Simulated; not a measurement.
# Hs in [Rn] 5f14 6d6 7p2: an all-electron calculation

Wanted: eigenvalues, radial structure and energy terms of neutral hassium.

The numbers are computed with a radial shooting solver on a logarithmic mesh, Libxc functionals (scalar-relativistic Kohn-Sham, B86b exchange with PBE correlation, spin-polarised, spherical densities, point nucleus; open shells are filled with parallel spins first), except any that are marked as measured or tabulated.

### 1 The atom as given

```
element       : hassium (Z = 108)
charge        : 0
electrons     : 108
configuration : [Rn] 5f14 6d6 7p2
```

Outer shells as boxes (Hund's rule):

Hs
```
[Rn] core
5f [↑↓][↑↓][↑↓][↑↓][↑↓][↑↓][↑↓]
6d [↑↓][↑ ][↑ ][↑ ][↑ ]
7p [↑ ][↑ ][  ]
```

In the logs a row gives level, spin channel, occupation and eigenvalue; Etot, Ekin, Encl (electron-nucleus), Eh (Hartree) and Exc are energies, all in hartree; err is the last residual, it the number of iterations.

### 2 The run

Settings of this run:

```text
Z 108
configuration [Rn] 5f14 6d6 7p2 7s0 6f0
relativity scalar-relativistic
functional b86_mgc,pbe
spin polarised
nucleus point
c 137.035999084
```

On the command line:

```
$ python run_ks.py task.json out
```

All runs below come from this command, one after another.

What it wrote:

```text
1s      1   1.0000       -6437.67783411
2s      1   1.0000       -1287.55166065
2p      1   3.0000        -985.88287205
3s      1   1.0000        -341.26201298
3p      1   3.0000        -260.47553054
3d      1   5.0000        -208.79154989
4s      1   1.0000         -95.33919270
4p      1   3.0000         -69.22265172
4d      1   5.0000         -49.53302582
4f      1   7.0000         -30.69253106
5s      1   1.0000         -23.74239703
5p      1   3.0000         -15.18143725
5d      1   5.0000          -8.15583136
5f      1   7.0000          -1.71947102
6s      1   1.0000          -4.03198433
6p      1   3.0000          -1.89824728
6d      1   5.0000          -0.34852750
7p      1   2.0000          -0.12042598
7s      1   0.0000          -0.41951772
6f      1   0.0000           0.00025295
1s      2   1.0000       -6437.67765788
2s      2   1.0000       -1287.54774883
2p      2   3.0000        -985.87915871
3s      2   1.0000        -341.26059622
3p      2   3.0000        -260.47409018
3d      2   5.0000        -208.78883254
4s      2   1.0000         -95.33586112
4p      2   3.0000         -69.21970323
4d      2   5.0000         -49.52949778
4f      2   7.0000         -30.68917636
5s      2   1.0000         -23.73425800
5p      2   3.0000         -15.17452600
5d      2   5.0000          -8.14907744
5f      2   7.0000          -1.70271081
6s      2   1.0000          -3.99708715
6p      2   3.0000          -1.82997255
6d      2   1.0000          -0.25053926
7p      2   0.0000          -0.04965296
7s      2   0.0000          -0.32424379
6f      2   0.0000           0.00026327
Etot -42626.955618928056
Ekin 55477.612270492114
Encl -112792.6403367756
Eh 15328.134399008533
Exc -640.0619516531012
err 2.1678809249153997e-09
it 15
```

Run time: 0.58 s. Hardware: 1 thread of Arm Neoverse N1, shared host; peak memory 0.24 GiB.

Residual by iteration: 1.8e+01, 1.0e+01, 1.9e+00, 2.2e-01, 2.3e-02, 6.4e-03, 1.7e-03, 7.9e-04, 1.9e-04, 4.3e-05, 1.5e-05, 5.9e-08, 3.1e-08, 2.2e-09, 2.2e-09.

### 3 Shells

From the orbitals of this run (lengths in bohr):

```csv
level,occupation,energy (eV),<r>,outermost maximum (interpolated),90 % within,nodes
1s up,1,-175178,0.01044,0.00574,0.0198,0
1s down,1,-175178,0.01044,0.00574,0.0198,0
2s up,1,-35036,0.04386,0.0366,0.0693,1
2s down,1,-35036,0.04386,0.0366,0.0693,1
2p up,3,-26827,0.04359,0.0335,0.0717,0
2p down,3,-26827,0.04359,0.0335,0.0717,0
3s up,1,-9286.2,0.1142,0.106,0.169,2
3s down,1,-9286.2,0.1142,0.106,0.169,2
3p up,3,-7087.9,0.1232,0.113,0.185,1
3p down,3,-7087.9,0.1232,0.113,0.185,1
3d up,5,-5681.5,0.1133,0.0936,0.175,0
3d down,5,-5681.4,0.1133,0.0936,0.175,0
4s up,1,-2594.3,0.2441,0.234,0.349,3
4s down,1,-2594.2,0.2441,0.234,0.349,3
4p up,3,-1883.6,0.2720,0.260,0.392,2
4p down,3,-1883.6,0.2720,0.260,0.392,2
4d up,5,-1347.9,0.2808,0.262,0.413,1
4d down,5,-1347.8,0.2808,0.262,0.413,1
4f up,7,-835.19,0.2679,0.222,0.408,0
4f down,7,-835.10,0.2679,0.222,0.408,0
5s up,1,-646.06,0.4860,0.469,0.683,4
5s down,1,-645.84,0.4860,0.469,0.683,4
5p up,3,-413.11,0.5602,0.535,0.793,3
5p down,3,-412.92,0.5602,0.535,0.793,3
5d up,5,-221.93,0.6370,0.590,0.920,2
5d down,5,-221.75,0.6367,0.590,0.919,2
6s up,1,-109.72,1.024,0.951,1.45,5
6s down,1,-108.77,1.019,0.948,1.44,5
6p up,3,-51.654,1.297,1.16,1.86,4
6p down,3,-49.796,1.286,1.16,1.84,4
5f up,7,-46.789,0.8038,0.670,1.23,1
5f down,7,-46.333,0.7989,0.669,1.22,1
7s up,0,-11.416,2.633,2.28,3.83,6
6d up,5,-9.484,1.989,1.59,3.04,3
7s down,0,-8.823,2.686,2.30,3.93,6
6d down,1,-6.818,2.000,1.57,3.09,3
7p up,2,-3.277,4.060,3.36,6.08,5
```

The radial density on a logarithmic grid:

```csv
r (bohr),4πr²ρ (e/bohr)
0.000546,29.81
0.000897,50.62
0.00146,81.07
0.00238,119.8
0.00388,155.6
0.00632,166.9
0.0103,147.3
0.0168,151.2
0.0275,214.2
0.0449,198.6
0.0731,194.7
0.119,195.5
0.194,160.3
0.316,108.8
0.515,67.98
0.845,36.28
1.38,13.54
2.24,3.404
3.65,0.9806
5.95,0.1871
```

Electron localisation function: r (bohr), ELF and a bar.

```
 0.000466  1.00 ##############################
 0.000758  1.00 ##############################
  0.00124  1.00 ##############################
  0.00201  1.00 ##############################
  0.00331  0.99 ##############################
  0.00538  0.97 #############################
  0.00877  0.72 ######################
   0.0143  0.33 ##########
   0.0233  0.62 ###################
   0.0379  0.70 #####################
   0.0618  0.35 ###########
    0.101  0.70 #####################
    0.165  0.34 ##########
    0.269  0.69 #####################
    0.439  0.37 ###########
    0.714  0.56 #################
     1.16  0.51 ###############
     1.90  0.40 ############
     3.11  0.30 #########
     5.07  0.40 ############
     8.26  0.08 ##
```

Slater integrals of the outer shells (eV):

```csv
integral,shells,value
F0,"7p, 7p",6.064
F2,"7p, 7p",3.251
F0,"7p, 6d",7.442
F2,"7p, 6d",2.573
G1,"7p, 6d",1.472
G3,"7p, 6d",1.089
F0,"7p, 5f",7.966
F2,"7p, 5f",0.953
G2,"7p, 5f",0.215
G4,"7p, 5f",0.193
```

X-ray form factor f at sin θ/λ (1/Å): 0.05: 106.29, 0.15: 97.50, 0.25: 87.58, 0.4: 73.86, 0.6: 59.82, 1: 42.69, 1.5: 31.15.

### 4 What came out

```
                        quantity                   value
                    total energy     -42626.9556 hartree
exchange-correlation share of it                  1.50 %
                            −T/E                  1.3015
          highest occupied level        7p up, -3.277 eV
    most extended occupied level  7p up, <r> = 4.06 bohr
 radius at density 0.001 e/bohr³               5.18 bohr
    maxima of the radial density                       5
```

7 principal shells are occupied and 5 maxima appear in the radial density; where shells overlap, one shows as a shoulder or not at all. −T/E is 1.301: with relativity the kinetic term as defined here no longer equals −E. This is not the tabulated ground configuration, so its levels and sizes aren't those of the ground state, and no measured value stands beside it.
